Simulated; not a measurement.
# SiAg: what a guessed cell relaxes into

Where does this trial cell of SiAg go when cell and atoms are let free?

Method: DFT PBE, scalar-relativistic, plane waves, PAW.

2 further runs of the same task are left out: 1 that didn't finish, 1 set aside as unsound or not needed.

## 1. The structure to begin with

The structure is tetragonal, space group P4/nmm (No. 129). The conventional cell has a = 3.612 Å, b = 3.612 Å, c = 5.114 Å, α = 90.00°, β = 90.00°, γ = 90.00°. Si (site symmetry 4mm) is surrounded by 5 Ag at 1.99 to 2.56 Å. Around Ag (site symmetry 4mm) lie 5 Si at 1.99 to 2.56 Å.

As a file:

```xyz
4
Lattice="3.6118 0.0000 0.0000 0.0000 3.6118 0.0000 0.0000 0.0000 5.1140" Properties=species:S:1:pos:R:3 pbc="T T T"
Si    1.8059    0.0000    4.2258
Si    0.0000    1.8059    0.8882
Ag    1.8059    0.0000    1.0971
Ag    0.0000    1.8059    4.0169
```

Recipe of the guess: DyTe type (Fm-3m) distorted into a subgroup (P4/nmm, No. 129). Its size is a rough estimate.

## 2. The guess as it stands, on a coarse mesh

input.yaml reads:

```yaml
crystal:
  lattice:
    - [3.61183659, 0.0, 0.0]
    - [0.0, 3.61183659, 0.0]
    - [0.0, 0.0, 5.11402471]
  atoms:
    - { symbol: Si, position: [0.5, 0.0, 0.82632173] }
    - { symbol: Si, position: [0.0, 0.5, 0.17367827] }
    - { symbol: Ag, position: [0.5, 0.0, 0.2145335] }
    - { symbol: Ag, position: [0.0, 0.5, 0.7854665] }
basis:
  ecutwfc: 420
kpoints:
  mp_grid: { grid: [6, 6, 4] }
hamiltonian:
  xc: pbe
scf:
  occupations: { method: gaussian, width: 0.1 }
  lower_state_search: "off"
output:
  forces: true
  stress: true
  eigenvalues: true
```

The run is started by

```bash
> dft run input.yaml --threads 1 --pin off --max-ram 2560MiB --backend cpu --events-out ev --progress --plain --runs-dir out
```

What it wrote (excerpt; [...] marks lines left out):

```text
Warning: RAYON_NUM_THREADS=1 ignored (pool sized by the plan → 1); use --threads N
[...]
Pseudopotentials: kind: paw
Pseudopotential: Si, paw, valence charge 4, recommended cutoff 420 eV (normal), Si.paw
Pseudopotential: Ag, paw, valence charge 19, recommended cutoff 420 eV (normal), Ag.paw
Functional definition: PBE
[...]
Crystal: 4 atoms, lattice volume = 66.714 Å³
Basis set: ecut = 420 eV, 1281 PW (Γ), exchange–correlation on 50×50×72 points (8 copies of the dense FFT grid, shifted against one another)
Bands: 28, of which v1, the nominal top of the filled ones, is band 23 counted from 1 (22 counted from 0)
Symmetry: 16 space group operations
Space group: P4/nmm (ITA 129), of the structure as read, at distance tolerance 4.1e-5 Å
k-points: 30 of 144
[...]
SCF iter   1: F=—  HF=-16447.205663 eV  |F-HF|=—  |Δ(HF+E_count)|=         —  Δρ=3.53e-3  dr2=8.62e-3  ethr=1.77e-3  ⟨swp⟩=5.3  Hψ=3596  notcnv=0
[...]
SCF iter   7: F=-16447.204474 eV  HF=-16447.204474 eV  |F-HF|=7.53e-9  |Δ(HF+E_count)|=   7.98e-8  Δρ=6.45e-6  dr2=2.09e-8  ethr=2.17e-10  ⟨swp⟩=5.5  Hψ=3702  notcnv=0
[...]
SCF converged after 7 iterations
Free energy (F): -16447.204474 eV
[...]
E sigma→0 (E₀):  -16447.197959 eV
Entropy (-TS):   -0.013029 eV (-3.257 meV/atom)
Fermi energy:    13.656501 eV
[...]
--- Forces (eV/Å), atoms counted from 1 ---
  atom   1  Si     0.00000000     0.00000000    -7.47390507
  atom   2  Si     0.00000000     0.00000000     7.47390507
  atom   3  Ag     0.00000000     0.00000000     8.90606032
  atom   4  Ag     0.00000000     0.00000000    -8.90606032
[...]
--- Stress (GPa, compression-positive) ---
       16.842894       0.000000       0.000000
        0.000000      16.842894       0.000000
        0.000000       0.000000      74.612515
  P = ⅓ Tr σ = 36.0994 GPa (360.994 kbar)
--- Band table (eV; the first three rows and the last of 30) ---
  k-point 0: bands = ["-80.2005", "-80.1996", "-43.9544", "-43.9411", "-43.5554", "-43.5554", "-43.5478", "-43.5478", "1.5831", "3.9420", "6.4211", "6.5923", "6.5923", "6.7045", "7.2398", "7.4737", "7.7418", "7.7423", "7.7423", "9.8558", "9.8669", "12.7584", "12.7584", "15.5487", [...]
[...]
```

It took 9.8 s on 1 thread of Intel Xeon at 2.50GHz (Skylake/Cascade Lake), shared host; peak memory 0.36 GiB.

Read-out: pressure 36.1 GPa, largest force 8.91 eV/Å, gap on this mesh none (metal). A guess like this is first relaxed loosely on the coarse mesh.

## 3. Coarse relaxation

input.yaml: that of step 2 with these lines changed.

```diff
@@ -23 +23,6 @@
   eigenvalues: true
+relax:
+  adjacent_minimum: "off"
+  f_tol: 0.04
+  max_steps: 70
+  cell: { stress_tol: 0.4 }
```

The run is started by

```bash
> dft run input.yaml --threads 1 --pin off --max-ram 2560MiB --backend cpu --events-out ev --progress --plain --runs-dir out
```

What it wrote:

```text
Warning: RAYON_NUM_THREADS=1 ignored (pool sized by the plan → 1); use --threads N
Engine: dft, x86_64-unknown-linux-gnu
Pseudopotentials: kind: paw
Pseudopotential: Si, paw, valence charge 4, recommended cutoff 420 eV (normal), Si.paw
Pseudopotential: Ag, paw, valence charge 19, recommended cutoff 420 eV (normal), Ag.paw
Functional definition: PBE
  parameter kappa = 0.804
  parameter beta = 0.06672455060314922
  exchange = pbe_x(kappa = kappa, mu = beta*pi^2/3)
  correlation = pbe_c(beta = beta)
Crystal: 4 atoms, lattice volume = 66.714 Å³
Basis set: ecut = 420 eV, 1281 PW (Γ), exchange–correlation on 50×50×72 points (8 copies of the dense FFT grid, shifted against one another)
Bands: 28, of which v1, the nominal top of the filled ones, is band 23 counted from 1 (22 counted from 0)
Symmetry: 16 space group operations
Space group: P4/nmm (ITA 129), of the structure as read, at distance tolerance 4.1e-5 Å
k-points: 30 of 144
Non-local potential: Si, projectors of the file, l = 0: 2, l = 1: 2, l = 2: 2
Non-local potential: Ag, projectors of the file, l = 0: 3, l = 1: 2, l = 2: 2, l = 3: 1
PAW form: soft (Blöchl's): semilocal exchange-correlation on the pseudo side does not see the compensation charge
PAW one-centre angular grid: Si, 110 points (default); XC on 64 Gauss nodes
PAW one-centre angular grid: Ag, 590 points (default); XC on 64 Gauss nodes
Initial density: superposition of atomic densities (neutral atoms: chi_scale 0, normalization atom), corrected by the library's trained network
Initial wavefunctions: pseudopotential atomic-orbital guess
Functional: x = pbe(κ = 0.804, μ = 0.2195149727645171), c = pbe(β = 0.06672455060314922)
SCF iter   1: F=—  HF=-16447.205663 eV  |F-HF|=—  |Δ(HF+E_count)|=         —  Δρ=3.53e-3  dr2=8.62e-3  ethr=1.77e-3  ⟨swp⟩=5.3  Hψ=3596  notcnv=0
preconditioner: auto → Kerker (q_TF=auto, 2.564 Å⁻¹)  [metal: Δε(μ)=0.032 eV  Ē_g=9.294 eV  σ=0.100 eV  W_gap=0.18  n_scr=20 (ndim 8)  ℏωp=24.9 eV  f_vac=0.000  D(μ)=2.76/eV (n_scr^D=20)]
SCF iter   2: F=—  HF=-16447.205068 eV  |F-HF|=—  |Δ(HF+E_count)|=   5.95e-4  Δρ=2.06e-3  dr2=3.43e-3  ethr=1.87e-5  ⟨swp⟩=1.8  Hψ=1116  notcnv=0
SCF iter   3: F=—  HF=-16447.204441 eV  |F-HF|=—  |Δ(HF+E_count)|=   6.26e-4  Δρ=4.10e-4  dr2=1.66e-4  ethr=7.45e-6  ⟨swp⟩=2.7  Hψ=1206  notcnv=0
SCF iter   4: F=—  HF=-16447.204414 eV  |F-HF|=—  |Δ(HF+E_count)|=   2.78e-5  Δρ=1.71e-4  dr2=2.70e-5  ethr=3.61e-7  ⟨swp⟩=2.4  Hψ=1301  notcnv=0
SCF iter   5: F=—  HF=-16447.204474 eV  |F-HF|=—  |Δ(HF+E_count)|=   6.08e-5  Δρ=7.75e-5  dr2=5.83e-6  ethr=5.88e-8  ⟨swp⟩=2.0  Hψ=1200  notcnv=0
SCF iter   6: F=—  HF=-16447.204474 eV  |F-HF|=—  |Δ(HF+E_count)|=   4.27e-7  Δρ=2.55e-5  dr2=8.69e-7  ethr=1.27e-8  ⟨swp⟩=2.7  Hψ=1315  notcnv=0
SCF iter   7: F=-16447.204474 eV  HF=-16447.204474 eV  |F-HF|=7.61e-9  |Δ(HF+E_count)|=   7.95e-8  Δρ=6.44e-6  dr2=2.08e-8  ethr=2.17e-10  ⟨swp⟩=5.5  Hψ=3710  notcnv=0
SCF 1 converged in 7 iterations: F = -16447.204474 eV  dr2 = 2.08e-8
relax step   1: F+E_penalty+E_count = -16447.20447410 eV  Δ(F+E_penalty+E_count) = +0.000e0 eV  max|allowed force component| = 8.906e0 eV/Å  Δτ_max = 0.0000 Å  P = +36.099 GPa  Ω = 66.714 Å³  (7 SCF iters, dr2 threshold 1.00e-7 eV, accepted)
Crystal: 4 atoms, lattice volume = 71.598 Å³
Basis set: ecut = 420 eV, 1417 PW (Γ), exchange–correlation on 50×50×72 points (8 copies of the dense FFT grid, shifted against one another)
Initial density: handed on by an earlier stage of this run
Initial wavefunctions: those handed on with the density
iter 1 solved again at ethr=1.43e-3 eV; its pass at ethr=3.10e-3 eV (dr2=6.56e-1 eV) is discarded
SCF iter   1: F=—  HF=-16450.472815 eV  |F-HF|=—  |Δ(HF+E_count)|=         —  Δρ=2.80e-2  dr2=6.64e-1  ethr=1.43e-3  ⟨swp⟩=1.0  Hψ=4233  notcnv=0
preconditioner: auto → Kerker (q_TF=auto, 2.534 Å⁻¹)  [metal: Δε(μ)=0.034 eV  Ē_g=8.628 eV  σ=0.100 eV  W_gap=0.19  n_scr=20 (ndim 8)  ℏωp=24.0 eV  f_vac=0.000  D(μ)=1.80/eV (n_scr^D=14)]
SCF iter   2: F=—  HF=-16450.328632 eV  |F-HF|=—  |Δ(HF+E_count)|=   1.44e-1  Δρ=1.21e-2  dr2=9.33e-2  ethr=1.43e-3  ⟨swp⟩=2.1  Hψ=1347  notcnv=0
SCF iter   3: F=—  HF=-16450.314360 eV  |F-HF|=—  |Δ(HF+E_count)|=   1.43e-2  Δρ=5.33e-3  dr2=2.09e-2  ethr=2.03e-4  ⟨swp⟩=1.0  Hψ=1080  notcnv=0
SCF iter   4: F=—  HF=-16450.310715 eV  |F-HF|=—  |Δ(HF+E_count)|=   3.65e-3  Δρ=7.37e-4  dr2=7.63e-4  ethr=4.55e-5  ⟨swp⟩=2.0  Hψ=1253  notcnv=0
SCF iter   5: F=—  HF=-16450.310554 eV  |F-HF|=—  |Δ(HF+E_count)|=   1.61e-4  Δρ=2.71e-4  dr2=9.51e-5  ethr=1.66e-6  ⟨swp⟩=2.0  Hψ=1173  notcnv=0
SCF iter   6: F=—  HF=-16450.310509 eV  |F-HF|=—  |Δ(HF+E_count)|=   4.47e-5  Δρ=7.01e-5  dr2=5.52e-6  ethr=2.07e-7  ⟨swp⟩=2.0  Hψ=1216  notcnv=0  defer=2
SCF iter   7: F=-16450.310509 eV  HF=-16450.310509 eV  |F-HF|=2.02e-8  |Δ(HF+E_count)|=   1.49e-8  Δρ=1.62e-5  dr2=1.90e-7  ethr=8.70e-10  ⟨swp⟩=6.0  Hψ=3912  notcnv=0
SCF 2 converged in 7 iterations: F = -16450.310509 eV  dr2 = 1.90e-7
relax step   2: F+E_penalty+E_count = -16450.31050934 eV  Δ(F+E_penalty+E_count) = -3.106e0 eV  max|allowed force component| = 2.084e0 eV/Å  Δτ_max = 0.1945 Å  P = +6.571 GPa  Ω = 71.598 Å³  energy of the carried Pulay correction = -1.552e-3 eV  (7 SCF iters, dr2 threshold 4.00e-7 eV, accepted)
Crystal: 4 atoms, lattice volume = 70.767 Å³
Basis set: ecut = 420 eV, 1393 PW (Γ), exchange–correlation on 50×50×72 points (8 copies of the dense FFT grid, shifted against one another)
iter 1 solved again at ethr=4.63e-4 eV; its pass at ethr=3.10e-3 eV (dr2=2.13e-1 eV) is discarded
SCF iter   1: F=—  HF=-16450.847128 eV  |F-HF|=—  |Δ(HF+E_count)|=         —  Δρ=1.77e-2  dr2=2.14e-1  ethr=4.63e-4  ⟨swp⟩=1.0  Hψ=4297  notcnv=0
preconditioner: auto → Kerker (q_TF=auto, 2.539 Å⁻¹)  [metal: Δε(μ)=0.035 eV  Ē_g=8.315 eV  σ=0.100 eV  W_gap=0.19  n_scr=20 (ndim 8)  ℏωp=24.2 eV  f_vac=0.000  D(μ)=2.12/eV (n_scr^D=14)]
SCF iter   2: F=—  HF=-16450.805059 eV  |F-HF|=—  |Δ(HF+E_count)|=   4.21e-2  Δρ=9.91e-3  dr2=6.51e-2  ethr=4.63e-4  ⟨swp⟩=2.8  Hψ=1247  notcnv=0
SCF iter   3: F=—  HF=-16450.789875 eV  |F-HF|=—  |Δ(HF+E_count)|=   1.52e-2  Δρ=2.55e-3  dr2=3.44e-3  ethr=1.42e-4  ⟨swp⟩=2.0  Hψ=1226  notcnv=0
SCF iter   4: F=—  HF=-16450.789261 eV  |F-HF|=—  |Δ(HF+E_count)|=   6.14e-4  Δρ=7.65e-4  dr2=2.45e-4  ethr=7.47e-6  ⟨swp⟩=2.7  Hψ=1495  notcnv=0
SCF iter   5: F=—  HF=-16450.789251 eV  |F-HF|=—  |Δ(HF+E_count)|=   1.07e-5  Δρ=1.37e-4  dr2=2.25e-5  ethr=5.32e-7  ⟨swp⟩=2.3  Hψ=1482  notcnv=0
SCF iter   6: F=—  HF=-16450.789248 eV  |F-HF|=—  |Δ(HF+E_count)|=   2.70e-6  Δρ=3.88e-5  dr2=1.90e-6  ethr=4.90e-8  ⟨swp⟩=2.8  Hψ=1312  notcnv=0
SCF iter   7: F=-16450.789248 eV  HF=-16450.789248 eV  |F-HF|=4.77e-8  |Δ(HF+E_count)|=   2.41e-7  Δρ=9.01e-6  dr2=1.25e-7  ethr=8.70e-10  ⟨swp⟩=5.1  Hψ=3412  notcnv=0
SCF 3 converged in 7 iterations: F = -16450.789248 eV  dr2 = 1.25e-7
relax step   3: F+E_penalty+E_count = -16450.78924772 eV  Δ(F+E_penalty+E_count) = -4.787e-1 eV  max|allowed force component| = 1.282e0 eV/Å  Δτ_max = 0.1948 Å  P = +2.612 GPa  Ω = 70.767 Å³  energy of the carried Pulay correction = -1.296e-3 eV  (7 SCF iters, dr2 threshold 4.00e-7 eV, accepted)
[... 12 lines left out ...]
relax step   4: F+E_penalty+E_count = -16451.16403675 eV  Δ(F+E_penalty+E_count) = -3.748e-1 eV  max|allowed force component| = 6.758e-1 eV/Å  Δτ_max = 0.1950 Å  P = -0.391 GPa  Ω = 69.593 Å³  energy of the carried Pulay correction = -9.285e-4 eV  (7 SCF iters, dr2 threshold 4.00e-7 eV, accepted)
[... 11 lines left out ...]
relax step   5: F+E_penalty+E_count = -16451.37155807 eV  Δ(F+E_penalty+E_count) = -2.075e-1 eV  max|allowed force component| = 4.542e-1 eV/Å  Δτ_max = 0.1942 Å  P = +1.386 GPa  Ω = 66.976 Å³  energy of the carried Pulay correction = -8.603e-5 eV  (7 SCF iters, dr2 threshold 4.00e-7 eV, accepted)
[... 11 lines left out ...]
relax step   6: F+E_penalty+E_count = -16451.38697238 eV  Δ(F+E_penalty+E_count) = -1.541e-2 eV  max|allowed force component| = 1.514e-1 eV/Å  Δτ_max = 0.1410 Å  P = -2.228 GPa  Ω = 70.249 Å³  energy of the carried Pulay correction = -1.135e-3 eV  (7 SCF iters, dr2 threshold 4.00e-7 eV, accepted)
[... 11 lines left out ...]
relax step   7: F+E_penalty+E_count = -16451.42310945 eV  Δ(F+E_penalty+E_count) = -3.614e-2 eV  max|allowed force component| = 1.787e-1 eV/Å  Δτ_max = 0.0164 Å  P = +0.932 GPa  Ω = 67.243 Å³  energy of the carried Pulay correction = -1.734e-4 eV  (6 SCF iters, dr2 threshold 4.00e-7 eV, accepted)
[... 11 lines left out ...]
relax step   8: F+E_penalty+E_count = -16451.43039046 eV  Δ(F+E_penalty+E_count) = -7.281e-3 eV  max|allowed force component| = 1.892e-1 eV/Å  Δτ_max = 0.0278 Å  P = -0.663 GPa  Ω = 67.850 Å³  energy of the carried Pulay correction = -3.711e-4 eV  (6 SCF iters, dr2 threshold 4.00e-7 eV, accepted)
[... 10 lines left out ...]
relax step   9: F+E_penalty+E_count = -16451.43793984 eV  Δ(F+E_penalty+E_count) = -7.549e-3 eV  max|allowed force component| = 3.609e-2 eV/Å  Δτ_max = 0.0288 Å  P = +0.043 GPa  Ω = 67.336 Å³  energy of the carried Pulay correction = -2.038e-4 eV  (6 SCF iters, dr2 threshold 4.00e-7 eV, accepted)
Basis set: ecut = 420 eV, 1293 PW (Γ), exchange–correlation on 48×48×72 points (8 copies of the dense FFT grid, shifted against one another)
Initial wavefunctions: pseudopotential atomic-orbital guess (no wavefunctions were taken with the density)
iter 1 solved again at ethr=1.52e-7 eV; its pass at ethr=3.10e-3 eV (dr2=7.00e-5 eV) is discarded
SCF iter   1: F=—  HF=-16451.438215 eV  |F-HF|=—  |Δ(HF+E_count)|=         —  Δρ=9.75e-5  dr2=6.78e-7  ethr=1.52e-7  ⟨swp⟩=3.0  Hψ=5437  notcnv=0
preconditioner: auto → Kerker (q_TF=auto, 2.560 Å⁻¹)  [metal: Δε(μ)=0.042 eV  Ē_g=8.290 eV  σ=0.100 eV  W_gap=0.23  n_scr=20 (ndim 8)  ℏωp=24.8 eV  f_vac=0.000  D(μ)=2.13/eV (n_scr^D=16)]
SCF iter   2: F=—  HF=-16451.438224 eV  |F-HF|=—  |Δ(HF+E_count)|=   9.10e-6  Δρ=4.99e-5  dr2=1.76e-7  ethr=1.47e-9  ⟨swp⟩=2.1  Hψ=1294  notcnv=0
SCF iter   3: F=—  HF=-16451.438226 eV  |F-HF|=—  |Δ(HF+E_count)|=   2.28e-6  Δρ=2.67e-6  dr2=2.85e-9  ethr=3.82e-10  ⟨swp⟩=2.5  Hψ=1616  notcnv=0
SCF iter   4: F=-16451.438226 eV  HF=-16451.438226 eV  |F-HF|=2.18e-11  |Δ(HF+E_count)|=   1.85e-9  Δρ=9.69e-7  dr2=5.48e-10  ethr=5.57e-12  ⟨swp⟩=4.6  Hψ=3056  notcnv=0
SCF 10 converged in 4 iterations: F = -16451.438226 eV  dr2 = 5.48e-10
relax step  10: F+E_penalty+E_count = -16451.43822612 eV  Δ(F+E_penalty+E_count) = -2.863e-4 eV  max|allowed force component| = 3.581e-2 eV/Å  Δτ_max = 0.0000 Å  P = +0.039 GPa  Ω = 67.336 Å³  stress off target by 1.69e-1 GPa  SCF on the basis re-selected at this cell (its energy is not comparable with the rows above)  (4 SCF iters)
basis re-selected at this cell: Δ(F+E_penalty+E_count) = -2.863e-4 eV, ΔP = -0.004 GPa vs the last step (what re-selecting the basis moved, of the pressure what is left beyond the Pulay correction that the steps carried, after the strain that the cell walked since its last selection, with what the two solves' SCF thresholds leave and, on support functions, any second-order correction that the steps lacked; it is no measure of the basis error at this ecutwfc). The dense FFT grid was sized anew with the basis: this SCF ran on 24×24×36 points, the steps before it on 25×25×36, so part of this shift can come from that change (see relax.cell in the input reference). This SCF's stress stands 1.69e-1 GPa from its target on what of the cell is left free (relax.cell.stress_tol is 4.00e-1 GPa) and its largest allowed force component is 3.58e-2 eV/Å (relax.f_tol is 4.00e-2 eV/Å): within both
SCF converged after 4 iterations
Free energy (F): -16451.438226 eV
Harris-Foulkes:  -16451.438226 eV  (|F-HF|=2.18e-11)
Internal energy: -16451.427557 eV  (E = F + TS)
E sigma→0 (E₀):  -16451.432892 eV
Entropy (-TS):   -0.010669 eV (-2.667 meV/atom)
Fermi energy:    13.433931 eV
--- Per-component energies (eV) ---
  E_band       = -578.654840
  E_kinetic    = 1132.107127
  E_local      = -6393.039746  (includes V_loc(G=0)·N_el)
  E_nonlocal   = 209.769292
  E_hartree    = 2930.382697
  E_xc         = -480.184929
  E_vxc        = -563.474286  (∫ρ·V_xc dr)
  E_paw        = -8827.278778  (= ΣΔE_a)
  E_vpaw       = -824.783483  (= ΣTr[D̂ρ^β])
  E_aug_tail   = 0.000634  (compensation charges beyond the density's cutoff)
  E_ewald      = -5023.183856
  E_smearing   = -0.010669  (= −TS)
  E_closure    = -0.000000  (closes the sum)
  Σ components = -16451.438226   (vs F -16451.438226, Δ=0.00e0)
--- Forces (eV/Å), atoms counted from 1 ---
  atom   1  Si    -0.00000000     0.00000000    -0.01997178
  atom   2  Si     0.00000000     0.00000000     0.01997178
  atom   3  Ag     0.00000000     0.00000000     0.03581053
  atom   4  Ag    -0.00000000     0.00000000    -0.03581053
  max |Σ_I F_I| component: 0.00e0 eV/Å
--- Stress (GPa, compression-positive) ---
       -0.026037       0.000000       0.000000
        0.000000      -0.026037      -0.000000
        0.000000      -0.000000       0.168578
  P = ⅓ Tr σ = 0.0388 GPa (0.388 kbar)
--- Band table (eV; the first three rows and the last of 30) ---
  k-point 0: bands = ["-79.2369", "-79.2215", "-42.7943", "-42.7655", "-42.7041", "-42.7041", "-42.6300", "-42.6300", "1.6370", "6.1092", "7.1826", "7.3521", "7.8419", "8.0610", "8.0610", "8.5675", "8.5675", "8.9455", "9.0624", "9.5153", "10.2122", "12.4184", "12.4184", "13.8350", "17.0509", "17.6979", "18.8001", "18.8001"]
  k-point 1: bands = ["-79.2369", "-79.2215", "-42.7943", "-42.7656", "-42.7041", "-42.7041", "-42.6300", "-42.6300", "1.8564", "5.7326", "6.9688", "7.2046", "7.8478", "8.0941", "8.0941", "8.3381", "8.4303", "8.4303", "8.9155", "9.5071", "12.4104", "12.8842", "12.8842", "13.4550", "17.0058", "17.5551", "17.5551", "17.7256"]
  k-point 2: bands = ["-79.2369", "-79.2215", "-42.7942", "-42.7657", "-42.7041", "-42.7041", "-42.6300", "-42.6300", "2.1398", "5.0998", "6.9137", "7.2274", "7.8538", "8.1659", "8.2084", "8.2084", "8.2223", "8.2223", "8.8846", "9.4988", "12.8170", "13.4975", "13.4975", "15.9158", "15.9690", "16.4915", "16.4915", "16.9622"]
  k-point 29: bands = ["-79.2288", "-79.2288", "-42.7791", "-42.7791", "-42.7187", "-42.7187", "-42.6259", "-42.6259", "6.0478", "6.0478", "6.8940", "6.8940", "7.2617", "7.2617", "7.8441", "7.8441", "9.0288", "9.0288", "9.0587", "9.0587", "11.0601", "11.0601", "12.0871", "12.0871", "13.3121", "13.3121", "21.0083", "21.0083"]
--- Relaxed structure (9 steps of the walk, 9 accepted, 1 SCFs on fresh bases) ---
  F+E_penalty+E_count = -16451.43822612 eV   max|allowed force component| = 3.581e-2 eV/Å   (the final SCF, on the basis selected at the relaxed cell)
  cell:  # Å, volume = 67.3358 Å³
    - [3.5667741646390074, -1.3720993640086912e-33, 0.0]
    - [-1.3720993640086912e-33, 3.5667741646390074, 0.0]
    - [0.0, 0.0, 5.292912941244487]
  atoms:
    - { symbol: Si, position: [0.5, -6.248757653731005e-37, 0.8963667723335813] }
    - { symbol: Si, position: [-9.737647343730684e-36, 0.5, 0.10363322766641894] }
    - { symbol: Ag, position: [0.5, -1.4580434525372202e-36, 0.3786759849990624] }
    - { symbol: Ag, position: [3.3170488545221675e-35, 0.5, 0.6213240150009378] }
```

Wall time 92 s (1 thread of Intel Xeon at 2.50GHz (Skylake/Cascade Lake), shared host); peak memory 0.38 GiB.

Step by step:

```
step  energy from step 1 (eV/cell)  largest force component (eV/Å)  pressure (GPa)  volume (Å³)
   1                        0.0000                          8.9061           36.10        66.71
   2                       -3.1060                          2.0838            6.57        71.60
   3                       -3.5848                          1.2818            2.61        70.77
   4                       -3.9596                          0.6758           -0.39        69.59
   5                       -4.1671                          0.4542            1.39        66.98
   6                       -4.1825                          0.1514           -2.23        70.25
   7                       -4.2186                          0.1787            0.93        67.24
   8                       -4.2259                          0.1892           -0.66        67.85
   9                       -4.2335                          0.0361            0.04        67.34
  10                       -4.2338                          0.0358            0.04        67.34
```

Step 1 is the start. Step 10 repeats the geometry before it on a plane-wave basis chosen anew for that cell, so its energy need not be comparable with the rows above.

|  | before | after | change |
| --- | --- | --- | --- |
| a (Å) | 3.612 | 3.567 | -1.2 % |
| b (Å) | 3.612 | 3.567 | -1.2 % |
| c (Å) | 5.114 | 5.293 | +3.5 % |
| volume (Å³/atom) | 16.68 | 16.83 | +0.9 % |
| shortest distance (Å) | 1.985 | 2.553 | +28.6 % |
| space group (0.01 Å) | P4/nmm | P4/nmm | same |

The run keeps the 16 symmetry operations of the start, so it could not have lowered the symmetry.

[end of part 1 of 2]
